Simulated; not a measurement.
# TlBi3: one candidate structure, part 2 of 3

Aim: relax TlBi3 from this start, Ni3Sn (D0_19) type (P6_3/mmc, No. 194), and see where it ends.

DFT PBE, scalar-relativistic, plane waves, PAW. The steps go on from the part before.

## Step 3: The relaxation

Input file input.yaml:

```yaml
crystal:
  lattice:
    - [7.1809128963, 0.0, 0.0]
    - [-3.5904564482, 6.2188529906, 0.0]
    - [0.0, 0.0, 5.763790559]
  atoms:
    - { symbol: Tl, position: [0.3333333333, 0.6666666667, 0.25] }
    - { symbol: Tl, position: [0.6666666667, 0.3333333333, 0.75] }
    - { symbol: Bi, position: [0.833, 0.666, 0.25] }
    - { symbol: Bi, position: [0.167, 0.833, 0.75] }
    - { symbol: Bi, position: [0.334, 0.167, 0.25] }
    - { symbol: Bi, position: [0.167, 0.334, 0.75] }
    - { symbol: Bi, position: [0.833, 0.167, 0.25] }
    - { symbol: Bi, position: [0.666, 0.833, 0.75] }
basis:
  ecutwfc: 420
kpoints:
  mp_grid: { grid: [6, 6, 8] }
hamiltonian:
  xc: pbe
scf:
  occupations: { method: gaussian, width: 0.1 }
output:
  forces: true
  stress: true
  eigenvalues: true
relax:
  adjacent_minimum: "off"
  f_tol: 0.01
  max_steps: 80
  cell: { stress_tol: 0.05 }
```

Launch:

```
$ dft run input.yaml --threads 1 --pin off --max-ram 2560MiB --backend cpu --events-out ev --progress --plain --runs-dir out
```

The log of the run:

```text
Warning: RAYON_NUM_THREADS=1 ignored (pool sized by the plan → 1); use --threads N
Engine: dft, aarch64-unknown-linux-gnu
Pseudopotentials: kind: paw
Pseudopotential: Tl, paw, valence charge 13, recommended cutoff 420 eV (normal), Tl.paw
Pseudopotential: Bi, paw, valence charge 15, recommended cutoff 420 eV (normal), Bi.paw
Functional definition: PBE
  parameter kappa = 0.804
  parameter beta = 0.06672455060314922
  exchange = pbe_x(kappa = kappa, mu = beta*pi^2/3)
  correlation = pbe_c(beta = beta)
Crystal: 8 atoms, lattice volume = 257.394 Å³
Basis set: ecut = 420 eV, 5017 PW (Γ), exchange–correlation on 96×96×80 points (8 copies of the dense FFT grid, shifted against one another)
Bands: 70, of which v1, the nominal top of the filled ones, is band 58 counted from 1 (57 counted from 0)
Symmetry: 24 space group operations
Space group: P63/mmc (ITA 194), of the structure as read, at distance tolerance 6.4e-5 Å
k-points: 35 of 288
Non-local potential: Tl, projectors of the file, l = 0: 2, l = 1: 2, l = 2: 2, l = 3: 1
Non-local potential: Bi, projectors of the file, l = 0: 2, l = 1: 2, l = 2: 2, l = 3: 2
PAW form: soft (Blöchl's): semilocal exchange-correlation on the pseudo side does not see the compensation charge
PAW one-centre angular grid: Tl, 590 points (default); XC on 64 Gauss nodes
PAW one-centre angular grid: Bi, 590 points (default); XC on 64 Gauss nodes
Initial density: superposition of atomic densities (neutral atoms: chi_scale 0, normalization atom), corrected by the library's trained network
Initial wavefunctions: pseudopotential atomic-orbital guess
Functional: x = pbe(κ = 0.804, μ = 0.2195149727645171), c = pbe(β = 0.06672455060314922)
SCF iter   1: F=—  HF=-97267.017134 eV  |F-HF|=—  |Δ(HF+E_count)|=         —  Δρ=1.21e-3  dr2=3.50e-3  ethr=1.77e-3  ⟨swp⟩=7.5  Hψ=10199  notcnv=0  defer=2
preconditioner: auto → Kerker (q_TF=auto, 2.389 Å⁻¹)  [metal: Δε(μ)=0.006 eV  Ē_g=17.754 eV  σ=0.100 eV  W_gap=0.03  n_scr=58 (ndim 8)  ℏωp=24.9 eV  f_vac=0.000  D(μ)=5.44/eV (n_scr^D=26)]
SCF iter   2: F=—  HF=-97267.014017 eV  |F-HF|=—  |Δ(HF+E_count)|=   3.12e-3  Δρ=6.95e-4  dr2=1.20e-3  ethr=3.02e-6  ⟨swp⟩=2.0  Hψ=4860  notcnv=0  defer=3
SCF iter   3: F=—  HF=-97267.014645 eV  |F-HF|=—  |Δ(HF+E_count)|=   6.28e-4  Δρ=3.05e-4  dr2=3.09e-4  ethr=1.03e-6  ⟨swp⟩=2.0  Hψ=2668  notcnv=0  defer=3
SCF iter   4: F=—  HF=-97267.014732 eV  |F-HF|=—  |Δ(HF+E_count)|=   8.75e-5  Δρ=9.53e-5  dr2=1.97e-5  ethr=2.66e-7  ⟨swp⟩=2.0  Hψ=3193  notcnv=0  defer=3
SCF iter   5: F=—  HF=-97267.014853 eV  |F-HF|=—  |Δ(HF+E_count)|=   1.21e-4  Δρ=1.92e-5  dr2=1.07e-6  ethr=1.70e-8  ⟨swp⟩=2.0  Hψ=4298  notcnv=0  defer=3
SCF iter   6: F=—  HF=-97267.014854 eV  |F-HF|=—  |Δ(HF+E_count)|=   3.10e-7  Δρ=8.66e-6  dr2=1.38e-7  ethr=9.27e-10  ⟨swp⟩=2.0  Hψ=4328  notcnv=0  defer=3
SCF iter   7: F=-97267.014854 eV  HF=-97267.014854 eV  |F-HF|=1.20e-8  |Δ(HF+E_count)|=   2.52e-8  Δρ=2.82e-6  dr2=1.68e-8  ethr=8.62e-11  ⟨swp⟩=8.8  Hψ=10011  notcnv=0
SCF 1 converged in 7 iterations: F = -97267.014854 eV  dr2 = 1.68e-8
relax step   1: F+E_penalty+E_count = -97267.01485363 eV  Δ(F+E_penalty+E_count) = +0.000e0 eV  max|allowed force component| = 1.597e-1 eV/Å  Δτ_max = 0.0000 Å  P = -0.513 GPa  Ω = 257.394 Å³  (7 SCF iters, dr2 threshold 1.00e-7 eV, accepted)
Crystal: 8 atoms, lattice volume = 253.580 Å³
Basis set: ecut = 420 eV, 4969 PW (Γ), exchange–correlation on 96×96×80 points (8 copies of the dense FFT grid, shifted against one another)
Initial density: handed on by an earlier stage of this run
Initial wavefunctions: those handed on with the density
iter 1 solved again at ethr=1.73e-6 eV; its pass at ethr=3.10e-3 eV (dr2=2.01e-3 eV) is discarded
SCF iter   1: F=—  HF=-97267.074844 eV  |F-HF|=—  |Δ(HF+E_count)|=         —  Δρ=8.93e-4  dr2=1.89e-3  ethr=1.73e-6  ⟨swp⟩=3.0  Hψ=14411  notcnv=0
preconditioner: auto → Kerker (q_TF=auto, 2.395 Å⁻¹)  [metal: Δε(μ)=0.013 eV  Ē_g=17.796 eV  σ=0.100 eV  W_gap=0.08  n_scr=70 (ndim 8)  ℏωp=25.1 eV  f_vac=0.000  D(μ)=4.37/eV (n_scr^D=20)]
SCF iter   2: F=—  HF=-97267.074775 eV  |F-HF|=—  |Δ(HF+E_count)|=   6.93e-5  Δρ=5.63e-4  dr2=8.92e-4  ethr=1.63e-6  ⟨swp⟩=1.0  Hψ=2450  notcnv=0
SCF iter   3: F=—  HF=-97267.074756 eV  |F-HF|=—  |Δ(HF+E_count)|=   1.85e-5  Δρ=1.17e-4  dr2=1.01e-4  ethr=7.69e-7  ⟨swp⟩=1.9  Hψ=3051  notcnv=0
SCF iter   4: F=—  HF=-97267.074838 eV  |F-HF|=—  |Δ(HF+E_count)|=   8.12e-5  Δρ=3.40e-5  dr2=1.03e-5  ethr=8.75e-8  ⟨swp⟩=2.0  Hψ=2803  notcnv=0
SCF iter   5: F=-97267.074835 eV  HF=-97267.074835 eV  |F-HF|=2.10e-7  |Δ(HF+E_count)|=   2.40e-6  Δρ=9.48e-6  dr2=4.65e-7  ethr=6.90e-10  ⟨swp⟩=5.2  Hψ=11929  notcnv=0
SCF 2 converged in 5 iterations: F = -97267.074835 eV  dr2 = 4.65e-7
relax step   2: F+E_penalty+E_count = -97267.07483506 eV  Δ(F+E_penalty+E_count) = -5.998e-2 eV  max|allowed force component| = 1.502e-1 eV/Å  Δτ_max = 0.0327 Å  P = +0.181 GPa  Ω = 253.580 Å³  energy of the carried Pulay correction = +8.298e-4 eV  (5 SCF iters, dr2 threshold 8.00e-7 eV, accepted)
Crystal: 8 atoms, lattice volume = 248.184 Å³
Basis set: ecut = 420 eV, 4869 PW (Γ), exchange–correlation on 96×96×80 points (8 copies of the dense FFT grid, shifted against one another)
iter 1 solved again at ethr=5.10e-5 eV; its pass at ethr=3.10e-3 eV (dr2=5.92e-2 eV) is discarded
SCF iter   1: F=—  HF=-97266.698493 eV  |F-HF|=—  |Δ(HF+E_count)|=         —  Δρ=4.92e-3  dr2=5.92e-2  ethr=5.10e-5  ⟨swp⟩=1.4  Hψ=14624  notcnv=0
preconditioner: auto → Kerker (q_TF=auto, 2.403 Å⁻¹)  [metal: Δε(μ)=0.036 eV  Ē_g=17.953 eV  σ=0.100 eV  W_gap=0.20  n_scr=70 (ndim 8)  ℏωp=25.4 eV  f_vac=0.000  D(μ)=5.04/eV (n_scr^D=26)]
SCF iter   2: F=—  HF=-97266.693520 eV  |F-HF|=—  |Δ(HF+E_count)|=   4.97e-3  Δρ=3.12e-3  dr2=2.83e-2  ethr=5.10e-5  ⟨swp⟩=1.0  Hψ=2450  notcnv=0
SCF iter   3: F=—  HF=-97266.690661 eV  |F-HF|=—  |Δ(HF+E_count)|=   2.86e-3  Δρ=5.53e-4  dr2=2.63e-3  ethr=2.44e-5  ⟨swp⟩=2.5  Hψ=4496  notcnv=0
SCF iter   4: F=—  HF=-97266.690316 eV  |F-HF|=—  |Δ(HF+E_count)|=   3.45e-4  Δρ=1.44e-4  dr2=1.47e-4  ethr=2.27e-6  ⟨swp⟩=2.0  Hψ=2807  notcnv=0
SCF iter   5: F=—  HF=-97266.690478 eV  |F-HF|=—  |Δ(HF+E_count)|=   1.61e-4  Δρ=4.24e-5  dr2=6.16e-6  ethr=1.26e-7  ⟨swp⟩=2.9  Hψ=4498  notcnv=0
SCF iter   6: F=-97266.690478 eV  HF=-97266.690478 eV  |F-HF|=1.09e-7  |Δ(HF+E_count)|=   3.72e-7  Δρ=9.98e-6  dr2=3.89e-7  ethr=6.90e-10  ⟨swp⟩=7.9  Hψ=11878  notcnv=0
the search or the solves at the SCF's close seem to have found levels that the self-consistency loop had missed (the run counts 1). By its estimate they hold under 1e-12 electrons; where the run keeps them, the occupations were computed again with them
SCF 3 converged in 6 iterations: F = -97266.690478 eV  dr2 = 3.89e-7
relax step   3: F+E_penalty+E_count = -97266.69047786 eV  Δ(F+E_penalty+E_count) = +3.844e-1 eV  max|allowed force component| = 7.591e-1 eV/Å  Δτ_max = 0.1690 Å  P = +3.878 GPa  Ω = 248.184 Å³  energy of the carried Pulay correction = +2.025e-3 eV  (6 SCF iters, dr2 threshold 8.00e-7 eV, rejected (line search))
[... 15 lines left out ...]
relax step   4: F+E_penalty+E_count = -97267.11367191 eV  Δ(F+E_penalty+E_count) = -3.884e-2 eV  max|allowed force component| = 1.109e-1 eV/Å  Δτ_max = 0.0337 Å  P = +0.020 GPa  Ω = 255.415 Å³  energy of the carried Pulay correction = +4.291e-4 eV  (10 SCF iters, accepted)
[... 11 lines left out ...]
relax step   5: F+E_penalty+E_count = -97267.13193112 eV  Δ(F+E_penalty+E_count) = -1.826e-2 eV  max|allowed force component| = 2.494e-2 eV/Å  Δτ_max = 0.0605 Å  P = +0.226 GPa  Ω = 257.571 Å³  energy of the carried Pulay correction = -3.831e-5 eV  (6 SCF iters, dr2 threshold 7.69e-7 eV, accepted)
[... 10 lines left out ...]
relax step   6: F+E_penalty+E_count = -97267.13561478 eV  Δ(F+E_penalty+E_count) = -3.684e-3 eV  max|allowed force component| = 4.492e-2 eV/Å  Δτ_max = 0.0167 Å  P = +0.234 GPa  Ω = 258.748 Å³  energy of the carried Pulay correction = -2.917e-4 eV  (5 SCF iters, dr2 threshold 5.53e-7 eV, accepted)
[... 9 lines left out ...]
relax step   7: F+E_penalty+E_count = -97267.13769424 eV  Δ(F+E_penalty+E_count) = -2.079e-3 eV  max|allowed force component| = 3.002e-3 eV/Å  Δτ_max = 0.0142 Å  P = +0.052 GPa  Ω = 258.740 Å³  energy of the carried Pulay correction = -2.900e-4 eV  (5 SCF iters, dr2 threshold 2.65e-7 eV, accepted)
[... 9 lines left out ...]
relax step   8: F+E_penalty+E_count = -97267.13767497 eV  Δ(F+E_penalty+E_count) = +1.927e-5 eV  max|allowed force component| = 4.643e-7 eV/Å  Δτ_max = 0.0030 Å  P = -0.008 GPa  Ω = 259.325 Å³  energy of the carried Pulay correction = -4.155e-4 eV  (5 SCF iters, dr2 threshold 1.04e-8 eV, accepted)
Initial wavefunctions: pseudopotential atomic-orbital guess (no wavefunctions were taken with the density)
iter 1 solved again at ethr=1.63e-7 eV; its pass at ethr=3.10e-3 eV (dr2=1.90e-4 eV) is discarded
SCF iter   1: F=—  HF=-97267.137607 eV  |F-HF|=—  |Δ(HF+E_count)|=         —  Δρ=1.38e-4  dr2=1.35e-6  ethr=1.63e-7  ⟨swp⟩=3.3  Hψ=17495  notcnv=0
preconditioner: auto → Kerker (q_TF=auto, 2.386 Å⁻¹)  [metal: Δε(μ)=0.003 eV  Ē_g=17.755 eV  σ=0.100 eV  W_gap=0.02  n_scr=70 (ndim 8)  ℏωp=24.8 eV  f_vac=0.000  D(μ)=4.12/eV (n_scr^D=20)]
SCF iter   2: F=—  HF=-97267.137982 eV  |F-HF|=—  |Δ(HF+E_count)|=   3.75e-4  Δρ=7.01e-5  dr2=3.54e-7  ethr=1.16e-9  ⟨swp⟩=2.0  Hψ=3060  notcnv=0
SCF iter   3: F=—  HF=-97267.138078 eV  |F-HF|=—  |Δ(HF+E_count)|=   9.66e-5  Δρ=7.47e-7  dr2=8.74e-10  ethr=3.05e-10  ⟨swp⟩=2.1  Hψ=3170  notcnv=0
SCF iter   4: F=—  HF=-97267.138078 eV  |F-HF|=—  |Δ(HF+E_count)|=  4.22e-10  Δρ=2.67e-7  dr2=1.85e-10  ethr=1.00e-12  ⟨swp⟩=8.3  Hψ=12872  notcnv=0
SCF iter   5: F=-97267.138078 eV  HF=-97267.138078 eV  |F-HF|=2.91e-11  |Δ(HF+E_count)|=  4.37e-11  Δρ=9.22e-8  dr2=5.46e-11  ethr=1.00e-12  ⟨swp⟩=4.0  Hψ=7674  notcnv=0
SCF 9 converged in 5 iterations: F = -97267.138078 eV  dr2 = 5.46e-11
relax step   9: F+E_penalty+E_count = -97267.13807830 eV  Δ(F+E_penalty+E_count) = -4.033e-4 eV  max|allowed force component| = 1.391e-5 eV/Å  Δτ_max = 0.0000 Å  P = -0.009 GPa  Ω = 259.325 Å³  stress off target by 1.33e-2 GPa  SCF on the basis re-selected at this cell (its energy is not comparable with the rows above)  (5 SCF iters)
basis re-selected at this cell: Δ(F+E_penalty+E_count) = -4.033e-4 eV, ΔP = -0.001 GPa vs the last step (what re-selecting the basis moved, of the pressure what is left beyond the Pulay correction that the steps carried, after the strain that the cell walked since its last selection, with what the two solves' SCF thresholds leave and, on support functions, any second-order correction that the steps lacked; it is no measure of the basis error at this ecutwfc). This SCF's stress stands 1.33e-2 GPa from its target on what of the cell is left free (relax.cell.stress_tol is 5.00e-2 GPa) and its largest allowed force component is 1.39e-5 eV/Å (relax.f_tol is 1.00e-2 eV/Å): within both
SCF converged after 5 iterations
Free energy (F): -97267.138078 eV
Harris-Foulkes:  -97267.138078 eV  (|F-HF|=2.91e-11)
Internal energy: -97267.117468 eV  (E = F + TS)
E sigma→0 (E₀):  -97267.127773 eV
Entropy (-TS):   -0.020610 eV (-2.576 meV/atom)
Fermi energy:    10.640267 eV
--- Per-component energies (eV) ---
  E_band       = -577.497810
  E_kinetic    = 2475.983300
  E_local      = -10645.542420  (includes V_loc(G=0)·N_el)
  E_nonlocal   = 3993.118073
  E_hartree    = 3503.261490
  E_xc         = -1368.996712
  E_vxc        = -1149.089762  (∫ρ·V_xc dr)
  E_paw        = -84304.690071  (= ΣΔE_a)
  E_vpaw       = -2258.487312  (= ΣTr[D̂ρ^β])
  E_aug_tail   = -0.002534  (compensation charges beyond the density's cutoff)
  E_ewald      = -10920.248594
  E_smearing   = -0.020610  (= −TS)
  E_closure    = -0.000000  (closes the sum)
  Σ components = -97267.138078   (vs F -97267.138078, Δ=0.00e0)
--- Forces (eV/Å), atoms counted from 1 ---
  atom   1  Tl     0.00000000    -0.00000000     0.00000000
  atom   2  Tl    -0.00000000     0.00000000    -0.00000000
  atom   3  Bi    -0.00000000     0.00001391    -0.00000000
  atom   4  Bi    -0.00001205     0.00000695     0.00000000
  atom   5  Bi    -0.00001205    -0.00000695     0.00000000
  atom   6  Bi     0.00000000    -0.00001391     0.00000000
  atom   7  Bi     0.00001205    -0.00000695     0.00000000
  atom   8  Bi     0.00001205     0.00000695    -0.00000000
  max |Σ_I F_I| component: 1.73e-17 eV/Å
--- Stress (GPa, compression-positive) ---
       -0.007216       0.000000       0.000000
       -0.000000      -0.007216       0.000000
        0.000000       0.000000      -0.013314
  P = ⅓ Tr σ = -0.0092 GPa (-0.092 kbar)
--- Band table (eV; the first three rows and the last of 35) ---
  k-point 0: bands = ["-12.5222", "-12.4948", "-12.4948", "-12.4877", "-12.4727", "-12.4584", "-12.4584", "-12.4396", "-12.4319", "-12.4319", "-12.4289", "-12.4289", "-12.4192", "-12.4073", "-12.4020", "-12.3874", "-12.3874", "-12.3773", "-12.3773", "-12.3717", "-12.3717", "-12.3645", "-12.3645", "-12.3461", "-12.3461", "-12.3181", "-12.3181", "-12.3104", "-12.3085", "-12.2994", "-2.4265", "-1.0155", "-0.9937", "-0.9937", "-0.8442", "-0.8442", "-0.8176", "-0.8176", "-0.8093", "-0.8009", "-0.8009", "0.0597", "0.0597", "0.1481", "1.0548", "1.0548", "4.3285", "4.5352", "5.8364", "6.9174", "6.9174", "7.5066", "7.8551", "8.4070", "8.4070", "8.6989", "8.6989", "10.8867", "11.2157", "11.4199", "11.4199", "11.9715", "12.1155", "12.1155", "13.9951", "14.0694", "14.0694", "15.6064", "15.6064", "15.9642"]
  k-point 1: bands = ["-12.5205", "-12.4942", "-12.4942", "-12.4881", "-12.4739", "-12.4616", "-12.4616", "-12.4348", "-12.4348", "-12.4348", "-12.4299", "-12.4299", "-12.4203", "-12.4159", "-12.3925", "-12.3851", "-12.3851", "-12.3766", "-12.3766", "-12.3686", "-12.3686", "-12.3619", "-12.3619", "-12.3522", "-12.3522", "-12.3169", "-12.3142", "-12.3142", "-12.3067", "-12.2996", "-2.3665", "-1.0242", "-0.9897", "-0.9897", "-0.8529", "-0.8529", "-0.8155", "-0.8155", "-0.8074", "-0.8001", "-0.8001", "0.0096", "0.0977", "0.0977", "1.0256", "1.0256", "4.3838", "4.4794", "6.2416", "6.7211", "6.7211", "7.2544", "7.6152", "8.1358", "8.1358", "9.1225", "9.1225", "11.2421", "11.2900", "11.6888", "11.6888", "12.2533", "12.2533", "12.3258", "13.8250", "14.0155", "14.0155", "15.2867", "15.6021", "15.6021"]
  k-point 2: bands = ["-12.5154", "-12.4925", "-12.4925", "-12.4888", "-12.4762", "-12.4698", "-12.4698", "-12.4381", "-12.4381", "-12.4371", "-12.4323", "-12.4323", "-12.4213", "-12.4074", "-12.3858", "-12.3832", "-12.3832", "-12.3749", "-12.3749", "-12.3674", "-12.3674", "-12.3629", "-12.3629", "-12.3481", "-12.3481", "-12.3314", "-12.3096", "-12.3096", "-12.3053", "-12.3004", "-2.1899", "-1.0684", "-0.9780", "-0.9780", "-0.8754", "-0.8754", "-0.8106", "-0.8106", "-0.8014", "-0.7992", "-0.7992", "-0.3180", "0.2081", "0.2081", "0.9339", "0.9339", "4.4826", "4.5349", "6.4640", "6.4640", "6.7417", "7.0839", "7.2100", "7.5755", "7.5755", "10.0475", "10.0475", "11.5090", "11.9663", "12.1042", "12.1042", "12.7054", "12.7054", "13.1730", "13.3961", "13.7692", "13.8214", "13.8214", "15.6211", "15.6211"]
  k-point 34: bands = ["-12.4765", "-12.4765", "-12.4727", "-12.4727", "-12.4675", "-12.4675", "-12.4530", "-12.4530", "-12.4436", "-12.4436", "-12.4239", "-12.4239", "-12.3884", "-12.3884", "-12.3867", "-12.3867", "-12.3840", "-12.3840", "-12.3792", "-12.3792", "-12.3762", "-12.3762", "-12.3709", "-12.3709", "-12.3331", "-12.3331", "-12.3319", "-12.3319", "-12.3254", "-12.3254", "-1.2251", "-1.2251", "-0.8820", "-0.8820", "-0.8536", "-0.8536", "-0.8273", "-0.8273", "-0.8130", "-0.8130", "-0.6105", "-0.6105", "-0.2659", "-0.2659", "0.3656", "0.3656", "4.0918", "4.0918", "7.4630", "7.4630", "8.1157", "8.1157", "9.3588", "9.3588", "9.4787", "9.4787", "9.5186", "9.5186", "10.8712", "10.8712", "11.6480", "11.6480", "12.3019", "12.3019", "12.5566", "12.5566", "13.1934", "13.1934", "13.4948", "13.4948"]
--- Relaxed structure (8 steps of the walk, 7 accepted, 1 SCFs on fresh bases) ---
  F+E_penalty+E_count = -97267.13807830 eV   max|allowed force component| = 1.391e-5 eV/Å   (the final SCF, on the basis selected at the relaxed cell)
  cell:  # Å, volume = 259.3252 Å³
    - [7.122199737362509, 2.863138741544209e-11, -2.126890252198329e-18]
    - [-3.5610998687060507, 6.168005903368474, 1.0634451261065592e-18]
    - [-1.7071575902175382e-18, -9.103513709187805e-33, 5.903177179501714]
  atoms:
    - { symbol: Tl, position: [0.3333333333333333, 0.6666666666666669, 0.25] }
    - { symbol: Tl, position: [0.6666666666666669, 0.3333333333333333, 0.75] }
    - { symbol: Bi, position: [0.8436421671806908, 0.6872843343613818, 0.25] }
    - { symbol: Bi, position: [0.15635783281930932, 0.843642167180691, 0.75] }
    - { symbol: Bi, position: [0.3127156656386185, 0.15635783281930926, 0.25] }
    - { symbol: Bi, position: [0.15635783281930926, 0.3127156656386186, 0.75] }
    - { symbol: Bi, position: [0.843642167180691, 0.15635783281930926, 0.25] }
    - { symbol: Bi, position: [0.6872843343613815, 0.8436421671806907, 0.75] }
```

Run time: 6.1 min. Hardware: 1 thread of Arm Neoverse V2, shared host; peak memory 0.77 GiB.

Step by step:

```
step  energy from step 1 (eV/cell)  largest force component (eV/Å)  pressure (GPa)  volume (Å³)
   1                        0.0000                          0.1597           -0.51       257.39
   2                       -0.0600                          0.1502            0.18       253.58
   3                        0.3244                          0.7591            3.88       248.18
   4                       -0.0988                          0.1109            0.02       255.41
   5                       -0.1171                          0.0249            0.23       257.57
   6                       -0.1208                          0.0449            0.23       258.75
   7                       -0.1228                          0.0030            0.05       258.74
   8                       -0.1228                          0.0000           -0.01       259.33
   9                       -0.1232                          0.0000           -0.01       259.33
```

Step 1 is the start. Step 9 repeats the geometry before it on a plane-wave basis chosen anew for that cell, so its energy need not be comparable with the rows above. Step 3 was tried and not accepted.

|  | before | after | change |
| --- | --- | --- | --- |
| a (Å) | 7.181 | 7.122 | -0.8 % |
| b (Å) | 7.181 | 7.122 | -0.8 % |
| c (Å) | 5.764 | 5.903 | +2.4 % |
| volume (Å³/atom) | 32.17 | 32.42 | +0.8 % |
| shortest distance (Å) | 3.548 | 3.341 | -5.8 % |
| space group (0.01 Å) | P6_3/mmc | P6_3/mmc | same |

Forces and stress were held to the start's 24 operations: a distortion of lower symmetry was not tested.

[end of part 2 of 3]
